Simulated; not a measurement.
# SnO2 (rutile type): optical response by level, part 2 of 3

Aim: the dielectric function of SnO2 (rutile type) in the independent-particle picture, and how it depends on the functional and on the gap. The runs, in order: HSE06 for the gap; optics with PBE on 4×4×6; optics with r2SCAN on 4×4×6; optics with PBE and scissors to the HSE06 gap on 4×4×6; optics with PBE with spin-orbit coupling on 4×4×6.

Plane waves, PAW; no local fields, no excitons; no spin-orbit coupling unless a run is so named. The steps go on from the part before.

## 4. Optics, r2SCAN

Contents of input.yaml:

```yaml
crystal:
  lattice:
    - [4.7605737225, 0.0, 0.0]
    - [0.0, 4.7605737225, 0.0]
    - [0.0, 0.0, 3.2000802721]
  atoms:
    - { symbol: Sn, position: [0.0, 0.0, 0.0] }
    - { symbol: Sn, position: [0.5, 0.5, 0.5] }
    - { symbol: O, position: [0.3058781126, 0.3058781126, 0.0] }
    - { symbol: O, position: [0.1941218874, 0.8058781126, 0.5] }
    - { symbol: O, position: [0.8058781126, 0.1941218874, 0.5] }
    - { symbol: O, position: [0.6941218874, 0.6941218874, 0.0] }
kpoints:
  mp_grid: { grid: [4, 4, 6] }
hamiltonian:
  xc: r2scan
scf:
  occupations: { method: fixed }
output:
  optics:
    e_range: [0, 12]
    de: 0.05
    sigma: 0.1
    bands: { spectra_wanted_up_to: 12 }
```

On the command line:

```sh
$ dft run input.yaml --threads 4 --pin off --max-ram 5529MiB --backend cpu --events-out ev --progress --plain --runs-dir out
```

Standard output:

```text
Warning: RAYON_NUM_THREADS=4 ignored (pool sized by the plan → 4); use --threads N
Engine: dft, aarch64-unknown-linux-gnu
Pseudopotentials: kind: paw
Pseudopotential: Sn, paw, valence charge 14, recommended cutoff 500 eV (meta_gga), Sn.paw
Pseudopotential: O, paw, valence charge 6, recommended cutoff 500 eV (meta_gga), O.paw
Functional definition: r2SCAN
  parameter k0 = 0.174
  parameter k1 = 0.065
  parameter a1 = 4.9479
  exchange = r2scan_x(k0 = k0, k1 = k1, a1 = a1)
  correlation = r2scan_c
Crystal: 6 atoms, lattice volume = 72.524 Å³
Basis set: ecut = 500 eV, 1867 PW (Γ), exchange–correlation on 144×144×96 points (64 copies of the dense FFT grid, shifted against one another)
Bands: 32, of which v1, the nominal top of the filled ones, is band 26 counted from 1 (25 counted from 0)
Symmetry: 16 space group operations
Space group: P42/mnm (ITA 136), of the structure as read, at distance tolerance 4.2e-5 Å
k-points: 24 of 96
Non-local potential: Sn, projectors of the file, l = 0: 2, l = 1: 2, l = 2: 2, l = 3: 2
Non-local potential: O, projectors of the file, l = 0: 2, l = 1: 2, l = 2: 1
PAW form: soft (Blöchl's): semilocal exchange-correlation on the pseudo side does not see the compensation charge
PAW frozen core: Sn, regenerated for the run's functional (the file was generated under x = pbe(κ = 0.804, μ = 0.2195149727645171), c = pbe(β = 0.06672455060314922))
PAW frozen core: O, regenerated for the run's functional (the file was generated under x = pbe(κ = 0.804, μ = 0.2195149727645171), c = pbe(β = 0.06672455060314922))
PAW one-centre angular grid: Sn, 590 points (default); XC on 249 of its mesh's 2787 points in the sphere
PAW one-centre angular grid: O, 302 points (default); XC on 160 Gauss nodes
Initial density: superposition of atomic densities (neutral atoms: chi_scale 0, normalization atom), corrected by the library's trained network
Initial wavefunctions: pseudopotential atomic-orbital guess
Functional: x = r2scan, c = r2scan; τ floored in thin density (d = 2e-4 eV/Å³)
SCF iter   1: F=—  HF=-14352.323076 eV  |F-HF|=—  |Δ(HF+E_count)|=         —  Δρ=1.03e-2  dr2=5.60e-2  dr2_τ=2.69e-1  ethr=1.77e-3  ⟨swp⟩=4.1  Hψ=2921  notcnv=0  defer=94
preconditioner: auto → Resta (q_TF=auto, 2.581 Å⁻¹)  ε∞=3.3  [insulator: Δε(μ)=1.817 eV  Ē_g=20.823 eV  n_scr=18 (ndim 8)  ℏωp=31.4 eV  f_vac=0.030  ε∞_Penn≈3.3]
SCF iter   2: F=—  HF=-14352.428031 eV  |F-HF|=—  |Δ(HF+E_count)|=   1.05e-1  Δρ=6.12e-3  dr2=1.50e-2  dr2_τ=9.89e-4  ethr=1.08e-4  ⟨swp⟩=2.0  Hψ=1393  notcnv=0  defer=96
SCF iter   3: F=—  HF=-14352.427068 eV  |F-HF|=—  |Δ(HF+E_count)|=   9.64e-4  Δρ=8.06e-4  dr2=4.32e-4  dr2_τ=9.51e-5  ethr=2.88e-5  ⟨swp⟩=2.0  Hψ=774  notcnv=0  defer=96
SCF iter   4: F=—  HF=-14352.427151 eV  |F-HF|=—  |Δ(HF+E_count)|=   8.30e-5  Δρ=2.64e-4  dr2=3.66e-5  dr2_τ=3.75e-6  ethr=8.31e-7  ⟨swp⟩=2.1  Hψ=1143  notcnv=0  defer=96
SCF iter   5: F=—  HF=-14352.427155 eV  |F-HF|=—  |Δ(HF+E_count)|=   4.50e-6  Δρ=1.24e-4  dr2=1.25e-5  dr2_τ=7.60e-7  ethr=7.04e-8  ⟨swp⟩=2.0  Hψ=1096  notcnv=0  defer=43
SCF iter   6: F=—  HF=-14352.427154 eV  |F-HF|=—  |Δ(HF+E_count)|=   1.27e-6  Δρ=5.53e-5  dr2=2.30e-6  dr2_τ=7.30e-8  ethr=2.40e-8  ⟨swp⟩=2.3  Hψ=1307  notcnv=0  defer=42
SCF iter   7: F=—  HF=-14352.427155 eV  |F-HF|=—  |Δ(HF+E_count)|=   7.74e-7  Δρ=6.00e-6  dr2=2.33e-8  dr2_τ=1.69e-9  ethr=4.43e-9  ⟨swp⟩=2.0  Hψ=1023  notcnv=0  defer=42
SCF iter   8: F=—  HF=-14352.427155 eV  |F-HF|=—  |Δ(HF+E_count)|=   4.31e-9  Δρ=7.40e-7  dr2=3.65e-10  dr2_τ=2.55e-11  ethr=4.49e-11  ⟨swp⟩=2.8  Hψ=1421  notcnv=0  defer=42
SCF iter   9: F=—  HF=-14352.427155 eV  |F-HF|=—  |Δ(HF+E_count)|=  2.62e-10  Δρ=3.58e-7  dr2=8.04e-11  dr2_τ=5.64e-12  ethr=1.00e-12  ⟨swp⟩=2.6  Hψ=1265  notcnv=0  defer=42
SCF iter  10: F=-14352.427155 eV  HF=-14352.427155 eV  |F-HF|=0.00e0  |Δ(HF+E_count)|=  1.82e-11  Δρ=3.09e-8  dr2=7.34e-13  dr2_τ=3.08e-14  ethr=1.00e-12  ⟨swp⟩=8.8  Hψ=3068  notcnv=0
SCF 1 converged in 10 iterations: F = -14352.427155 eV  dr2 = 7.34e-13
NSCF: frozen V_eff on 24 k-points
Optics k sum: 0 of 24 k-points
[...]
output.optics: what the bands over the 47 summed would add to eps1, eps2 and the energy-loss function is held between a lower and an upper bound (8 Lanczos steps). eps1, eps2 and their loss function (loss_summed_bands) are given on every row as the summed bands alone make them. Along an axis, on a row where the two bounds hold the loss function to about 1 % of the greater of itself and 0.5 % of |1/eps|, its cell (loss_completed) is given, with the completed eps1 and eps2 that it is formed of (a cell that is left empty reads nan in the table and null in the record). The two bounds hold it so along every axis on all 241 rows up to 12.000 eV. The run works to bound the rows up to 12.000 eV and no higher ones: a peak of the loss function over that energy may be left empty with no warning. To have the run work for it, set output.optics.bands.spectra_wanted_up_to to a higher energy. perfect_screening_sum, loss_f_sum_n_eff and, beside carriers, perfect_screening_limit are those of loss_summed_bands: over the bounded function the two sums would run over rows that are not all bounded, and lack what the bands left out lay past the top of the energy grid. Bounded is said of the bands left out alone, which are those that the basis at basis.ecutwfc holds: it says nothing of that cutoff, of the k-point mesh, of what the sum inside its cells errs by (eps2_relative_error), of the factors of all_electron_strengths, nor of how far the SCF is converged. The bands left out are taken at the k-points, and what their mean over the points' cells stands off that by is in neither bound: the run's estimate of it, which the test of a row counts in, is 0.08 % of |eps| at the most among the values given; where the mean stood off by over 0.5 % the points' spread read 0.1 to 3 times that
SCF converged after 10 iterations
Free energy (F): -14352.427155 eV
Harris-Foulkes:  -14352.427155 eV  (|F-HF|=0.00e0)
Internal energy: -14352.427155 eV  (E = F + TS)
E sigma→0 (E₀):  -14352.427155 eV
Fermi energy:    8.880615 eV
--- Per-component energies (eV) ---
  E_band       = -164.994161
  E_kinetic    = 1085.743342
  E_local      = -2885.813485  (includes V_loc(G=0)·N_el)
  E_nonlocal   = 131.542709
  E_hartree    = 1502.197550
  E_xc         = -1035.806420
  E_vxc        = -622.673188  (∫ρ·V_xc dr)
  E_paw        = -8986.303214  (= ΣΔE_a)
  E_vpaw       = -917.489320  (= ΣTr[D̂ρ^β])
  E_aug_tail   = 0.003910  (compensation charges beyond the density's cutoff)
  E_vtau       = 39.296778  (kinetic-family band-sum trace: ∫τ·v_τ [+ j·A + Jᵃ·Aᵃ] dr)
  E_ewald      = -4165.334423
  E_core_change = 1.342876  (= ΣΔE_core)
  E_smearing   = -0.000000  (= −TS)
  E_closure    = -0.000000  (closes the sum)
  Σ components = -14352.427155   (vs F -14352.427155, Δ=0.00e0)
--- Band table (eV; the first three rows and the last of 24) ---
  k-point 0: bands = ["-12.8788", "-11.9943", "-11.7024", "-11.6846", "-11.6846", "-11.6308", "-11.5602", "-11.4764", "-11.4436", "-11.4436", "-10.8110", "-9.1455", "-9.1455", "-7.1866", "0.8312", "4.8609", "4.8609", "4.9876", "5.7575", "6.9248", "7.0033", "7.6776", "7.6776", "8.1127", "8.1127", "8.8806", "10.6480", "15.7033", "15.9308", "15.9308", "20.0125", "20.3355"]
  k-point 1: bands = ["-12.7461", "-11.9793", "-11.9793", "-11.8275", "-11.6637", "-11.6555", "-11.5497", "-11.4773", "-11.4754", "-11.4754", "-10.6792", "-8.6921", "-8.6921", "-7.4119", "0.8433", "4.7910", "5.1093", "5.1093", "5.4414", "5.9406", "6.7729", "6.7815", "6.7815", "8.1286", "8.1286", "8.6500", "12.1191", "16.2172", "17.0329", "17.0329", "18.8588", "21.4540"]
  k-point 2: bands = ["-12.4245", "-12.4185", "-12.4185", "-11.8260", "-11.5452", "-11.5255", "-11.5248", "-11.5248", "-11.5248", "-11.4831", "-10.1342", "-8.1016", "-7.9217", "-7.9217", "1.0416", "3.3737", "4.7071", "5.2399", "5.2399", "5.9149", "5.9149", "6.0051", "6.4609", "7.8885", "7.8885", "8.0301", "14.2413", "16.5215", "18.4844", "19.0988", "19.0988", "20.8372"]
  k-point 23: bands = ["-12.6110", "-12.6110", "-12.0944", "-12.0944", "-11.5508", "-11.5508", "-11.4933", "-11.4933", "-11.4536", "-11.4536", "-8.9734", "-8.9734", "-7.6359", "-7.6359", "1.0337", "1.0337", "3.9184", "3.9184", "6.3736", "6.3736", "6.5395", "6.5395", "7.9314", "7.9314", "8.0312", "8.0312", "14.3879", "14.3879", "18.5313", "18.5313", "20.7781", "20.7781"]
```

It took 22 s on 4 threads of Arm Neoverse V1, shared host; peak memory 0.96 GiB.

optics.tsv begins:

```
# eps_inf(xx yy zz) = 3.959458 3.959458 4.285827
# eps_inf_bands = all
# eps_inf_summed_bands(xx yy zz) = 3.720409 3.720409 4.049188
# eps_inf_completed(xx yy zz) = 3.959458 3.959458 4.285827
# eps2_relative_error = 0.0017
# eps_inf_relative_error = 0.0047
# f_sum_n_eff(xx yy zz) = 23.025044 23.025044 23.407912 of n_electrons = 52.000000
# n_bands = 47
# n_bands_set_by = photon_energy
# valid_up_to_ev = 21.937128
# least_direct_gap_ev = 1.767375e0 at k(fractional) = 0.000000 0.000000 0.000000, k_point = 0, channel = 0, bands = 25 26 (counted from 0)
```

The dielectric function from optics.tsv (yy equals xx), one row in 13 (narrow peaks fall between the rows):

```
E (eV)  ε₂ xx  ε₂ zz  ε₁ xx  ε₁ zz
  2.30   0.01   0.00   4.22   4.36
  2.95   0.78   0.02   4.40   4.69
  3.60   0.97   0.31   4.14   5.26
  4.25   1.07   1.23   4.04   5.24
  4.90   1.13   1.56   4.03   5.03
  5.55   1.18   1.79   4.19   4.99
  6.20   1.49   2.09   4.70   5.10
  6.85   2.66   2.83   4.32   5.38
  7.50   4.23   3.18   3.61   4.80
  8.15   2.32   3.57   2.12   5.64
  8.80   2.37   5.85   2.80   4.95
  9.45   1.97   7.51   3.29   0.70
 10.10   3.47   4.70   3.20   0.59
 10.75   3.80   4.23   0.86  -0.78
 11.40   2.74   2.68   0.78  -0.75
```

The columns hold the bands summed alone, whose ε₁ at zero energy is 3.72 (xx, yy), 4.05 (zz), below the completed ε∞ of 3.96 (xx, yy), 4.29 (zz).

Tallest peaks of ε₂ (mean of the periodic axes): 4.0 at 7.70 eV, 4.1 at 9.05 eV, 4.9 at 10.55 eV.

## 5. Optics, PBE + 1.74 eV scissors

The scissors of 1.743 eV comes from the difference of HSE06 and PBE direct gaps in separate runs.

input.yaml: that of step 4 with these lines changed.

```diff
@@ -15,3 +15,3 @@
 hamiltonian:
-  xc: r2scan
+  xc: pbe
 scf:
@@ -24 +24,6 @@
     bands: { spectra_wanted_up_to: 12 }
+    scissors: 1.743
+  write_density: true
+  write_potential: true
+  elf: true
+  volumetric_format: npy
```

On the command line:

```sh
$ dft run input.yaml --threads 4 --pin off --max-ram 5529MiB --backend cpu --events-out ev --progress --plain --runs-dir out
```

Standard output:

```text
Warning: RAYON_NUM_THREADS=4 ignored (pool sized by the plan → 4); use --threads N
[... 9 set-up lines as earlier in the session ...]
Crystal: 6 atoms, lattice volume = 72.524 Å³
Basis set: ecut = 420 eV, 1427 PW (Γ)
Bands: 32, of which v1, the nominal top of the filled ones, is band 26 counted from 1 (25 counted from 0)
[... 2 set-up lines as earlier in the session ...]
k-points: 24 of 96
[... 8 set-up lines as earlier in the session ...]
SCF iter   1: F=—  HF=-14317.898338 eV  |F-HF|=—  |Δ(HF+E_count)|=         —  Δρ=1.11e-3  dr2=3.18e-4  ethr=1.77e-3  ⟨swp⟩=4.3  Hψ=2899  notcnv=0  defer=94
preconditioner: auto → Resta (q_TF=auto, 2.581 Å⁻¹)  ε∞=3.6  [insulator: Δε(μ)=1.099 eV  Ē_g=19.633 eV  n_scr=18 (ndim 8)  ℏωp=31.4 eV  f_vac=0.030  ε∞_Penn≈3.6]
SCF iter   2: F=—  HF=-14317.900516 eV  |F-HF|=—  |Δ(HF+E_count)|=   2.18e-3  Δρ=5.84e-4  dr2=8.21e-5  ethr=6.12e-7  ⟨swp⟩=2.8  Hψ=1689  notcnv=0  defer=96
SCF iter   3: F=—  HF=-14317.900804 eV  |F-HF|=—  |Δ(HF+E_count)|=   2.87e-4  Δρ=2.15e-4  dr2=2.16e-5  ethr=1.58e-7  ⟨swp⟩=2.4  Hψ=1187  notcnv=0  defer=94
SCF iter   4: F=—  HF=-14317.900828 eV  |F-HF|=—  |Δ(HF+E_count)|=   2.48e-5  Δρ=4.13e-5  dr2=7.75e-7  ethr=4.16e-8  ⟨swp⟩=2.0  Hψ=1014  notcnv=0  defer=52
SCF iter   5: F=—  HF=-14317.900828 eV  |F-HF|=—  |Δ(HF+E_count)|=   3.99e-8  Δρ=1.32e-5  dr2=6.49e-8  ethr=1.49e-9  ⟨swp⟩=2.4  Hψ=1350  notcnv=0  defer=42
SCF iter   6: F=—  HF=-14317.900829 eV  |F-HF|=—  |Δ(HF+E_count)|=   2.09e-7  Δρ=3.07e-6  dr2=3.76e-9  ethr=1.25e-10  ⟨swp⟩=2.5  Hψ=1231  notcnv=0  defer=42
SCF iter   7: F=—  HF=-14317.900829 eV  |F-HF|=—  |Δ(HF+E_count)|=   6.35e-9  Δρ=1.04e-6  dr2=4.69e-10  ethr=7.24e-12  ⟨swp⟩=2.9  Hψ=1360  notcnv=0  defer=42
SCF iter   8: F=—  HF=-14317.900829 eV  |F-HF|=—  |Δ(HF+E_count)|=  2.93e-10  Δρ=1.88e-7  dr2=1.83e-11  ethr=1.00e-12  ⟨swp⟩=2.4  Hψ=1373  notcnv=0  defer=42
SCF iter   9: F=-14317.900829 eV  HF=-14317.900829 eV  |F-HF|=1.82e-12  |Δ(HF+E_count)|=    0.00e0  Δρ=5.48e-8  dr2=1.65e-12  ethr=1.00e-12  ⟨swp⟩=8.7  Hψ=2799  notcnv=0
SCF 1 converged in 9 iterations: F = -14317.900829 eV  dr2 = 1.65e-12
NSCF: frozen V_eff on 24 k-points
Optics k sum: 0 of 24 k-points
[...]
output.optics: what the bands over the 44 summed would add to eps1, eps2 and the energy-loss function is held between a lower and an upper bound (8 Lanczos steps). eps1, eps2 and their loss function (loss_summed_bands) are given on every row as the summed bands alone make them. Along an axis, on a row where the two bounds hold the loss function to about 1 % of the greater of itself and 0.5 % of |1/eps|, its cell (loss_completed) is given, with the completed eps1 and eps2 that it is formed of (a cell that is left empty reads nan in the table and null in the record). The two bounds hold it so along every axis on all 241 rows up to 12.000 eV. The run works to bound the rows up to 12.000 eV and no higher ones: a peak of the loss function over that energy may be left empty with no warning. To have the run work for it, set output.optics.bands.spectra_wanted_up_to to a higher energy. perfect_screening_sum, loss_f_sum_n_eff and, beside carriers, perfect_screening_limit are those of loss_summed_bands: over the bounded function the two sums would run over rows that are not all bounded, and lack what the bands left out lay past the top of the energy grid. Bounded is said of the bands left out alone, which are those that the basis at basis.ecutwfc holds: it says nothing of that cutoff, of the k-point mesh, of what the sum inside its cells errs by (eps2_relative_error), of the factors of all_electron_strengths, nor of how far the SCF is converged. The bands left out are taken at the k-points, and what their mean over the points' cells stands off that by is in neither bound: the run's estimate of it, which the test of a row counts in, is 0.13 % of |eps| at the most among the values given; where the mean stood off by over 0.5 % the points' spread read 0.1 to 3 times that
SCF converged after 9 iterations
Free energy (F): -14317.900829 eV
Harris-Foulkes:  -14317.900829 eV  (|F-HF|=1.82e-12)
Internal energy: -14317.900829 eV  (E = F + TS)
E sigma→0 (E₀):  -14317.900829 eV
Fermi energy:    9.325788 eV
--- Per-component energies (eV) ---
  E_band       = -125.085518
  E_kinetic    = 1083.228718
  E_local      = -2883.813165  (includes V_loc(G=0)·N_el)
  E_nonlocal   = 134.597351
  E_hartree    = 1497.769378
  E_xc         = -1054.459979
  E_vxc        = -563.376694  (∫ρ·V_xc dr)
  E_paw        = -8929.898690  (= ΣΔE_a)
  E_vpaw       = -891.270497  (= ΣTr[D̂ρ^β])
  E_aug_tail   = 0.009981  (compensation charges beyond the density's cutoff)
  E_ewald      = -4165.334423
  E_smearing   = -0.000000  (= −TS)
  E_closure    = 0.000000  (closes the sum)
  Σ components = -14317.900829   (vs F -14317.900829, Δ=0.00e0)
--- Band table (eV; the first three rows and the last of 24) ---
  k-point 0: bands = ["-11.7758", "-11.0184", "-10.7734", "-10.7476", "-10.7476", "-10.6744", "-10.6285", "-10.5451", "-10.5158", "-10.5158", "-9.5444", "-7.7402", "-7.7402", "-5.9809", "1.2194", "5.2934", "5.2934", "5.4305", "6.2634", "7.3366", "7.4073", "8.0877", "8.0877", "8.5571", "8.5571", "9.3258", "10.4238", "15.4079", "15.6028", "15.6028", "19.7175", "19.7706"]
  k-point 1: bands = ["-11.6517", "-10.9829", "-10.9829", "-10.8820", "-10.7260", "-10.6945", "-10.6182", "-10.5474", "-10.5474", "-10.5461", "-9.3886", "-7.3470", "-7.3470", "-6.1873", "1.2163", "5.2285", "5.5369", "5.5369", "5.8102", "6.4439", "7.1551", "7.1955", "7.1955", "8.5718", "8.5718", "9.1012", "11.9247", "15.8802", "16.6764", "16.6764", "18.4653", "20.9917"]
  k-point 2: bands = ["-11.3588", "-11.3588", "-11.3581", "-10.8505", "-10.6130", "-10.5982", "-10.5982", "-10.5936", "-10.5903", "-10.5521", "-8.8213", "-6.8397", "-6.6388", "-6.6388", "1.3918", "3.7324", "5.1354", "5.6615", "5.6615", "6.3337", "6.3337", "6.3981", "6.9555", "8.3438", "8.3438", "8.4955", "13.9571", "16.1286", "18.1065", "18.6542", "18.6542", "20.3531"]
  k-point 23: bands = ["-11.5289", "-11.5289", "-11.0717", "-11.0717", "-10.6248", "-10.6248", "-10.5622", "-10.5622", "-10.5202", "-10.5202", "-7.6709", "-7.6709", "-6.3772", "-6.3772", "1.4088", "1.4088", "4.3760", "4.3760", "6.7732", "6.7732", "6.9303", "6.9303", "8.3822", "8.3822", "8.5049", "8.5049", "14.0479", "14.0479", "18.1877", "18.1877", "20.2565", "20.2565"]
```

Wall time 14 s (4 threads of Arm Neoverse V1, shared host); peak memory 0.76 GiB.

optics.tsv begins:

```
# eps_inf(xx yy zz) = 3.864762 3.864762 4.162631
# eps_inf_bands = all
# eps_inf_summed_bands(xx yy zz) = 3.583552 3.583552 3.893455
# eps_inf_completed(xx yy zz) = 3.864762 3.864762 4.162631
# eps2_relative_error = 0.0016
# eps_inf_relative_error = 0.0053
# f_sum_n_eff(xx yy zz) = 20.269110 20.269110 21.039065 of n_electrons = 52.000000
# n_bands = 44
# n_bands_set_by = photon_energy
# valid_up_to_ev = 21.055853
# least_direct_gap_ev = 1.098014e0 at k(fractional) = 0.000000 0.000000 0.000000, k_point = 0, channel = 0, bands = 25 26 (counted from 0)
```

The dielectric function from optics.tsv (yy equals xx), one row in 6 (narrow peaks fall between the rows):

```
E (eV)  ε₂ xx  ε₂ zz  ε₁ xx  ε₁ zz
  3.35   0.01   0.00   4.33   4.40
  3.65   0.36   0.00   4.89   4.54
  3.95   0.94   0.02   4.61   4.74
  4.25   1.09   0.11   4.38   5.01
  4.55   1.16   0.29   4.24   5.28
  4.85   1.19   0.68   4.15   5.70
  5.15   1.24   1.27   4.11   5.57
  5.45   1.27   1.52   4.08   5.39
  5.75   1.29   1.69   4.07   5.26
  6.05   1.31   1.83   4.09   5.17
  6.35   1.33   1.95   4.16   5.13
  6.65   1.36   2.06   4.30   5.13
  6.95   1.46   2.19   4.56   5.18
  7.25   1.68   2.38   4.96   5.27
  7.55   2.91   2.64   5.10   5.40
  7.85   2.92   3.17   4.41   5.54
  8.15   3.37   3.62   4.76   4.94
  8.45   4.59   3.50   4.05   4.82
  8.75   4.84   3.56   2.08   4.94
  9.05   2.83   3.69   1.70   5.31
  9.35   2.44   5.32   2.29   6.20
  9.65   2.39   5.85   2.68   4.90
  9.95   2.62   7.34   2.71   4.87
 10.25   2.37   8.15   2.93   2.47
 10.55   3.10   7.29   3.57  -0.47
 10.85   3.63   5.47   3.10   0.04
 11.15   4.23   5.12   3.01   0.18
 11.45   5.16   5.28   1.65  -0.04
 11.75   3.84   4.20   0.62  -1.09
```

The columns hold the bands summed alone, whose ε₁ at zero energy is 3.58 (xx, yy), 3.89 (zz), below the completed ε∞ of 3.86 (xx, yy), 4.16 (zz).

Tallest peaks of ε₂ (mean of the periodic axes): 4.5 at 8.70 eV, 4.6 at 10.50 eV, 5.2 at 11.45 eV.

(Part 2 of 3 ends here.)
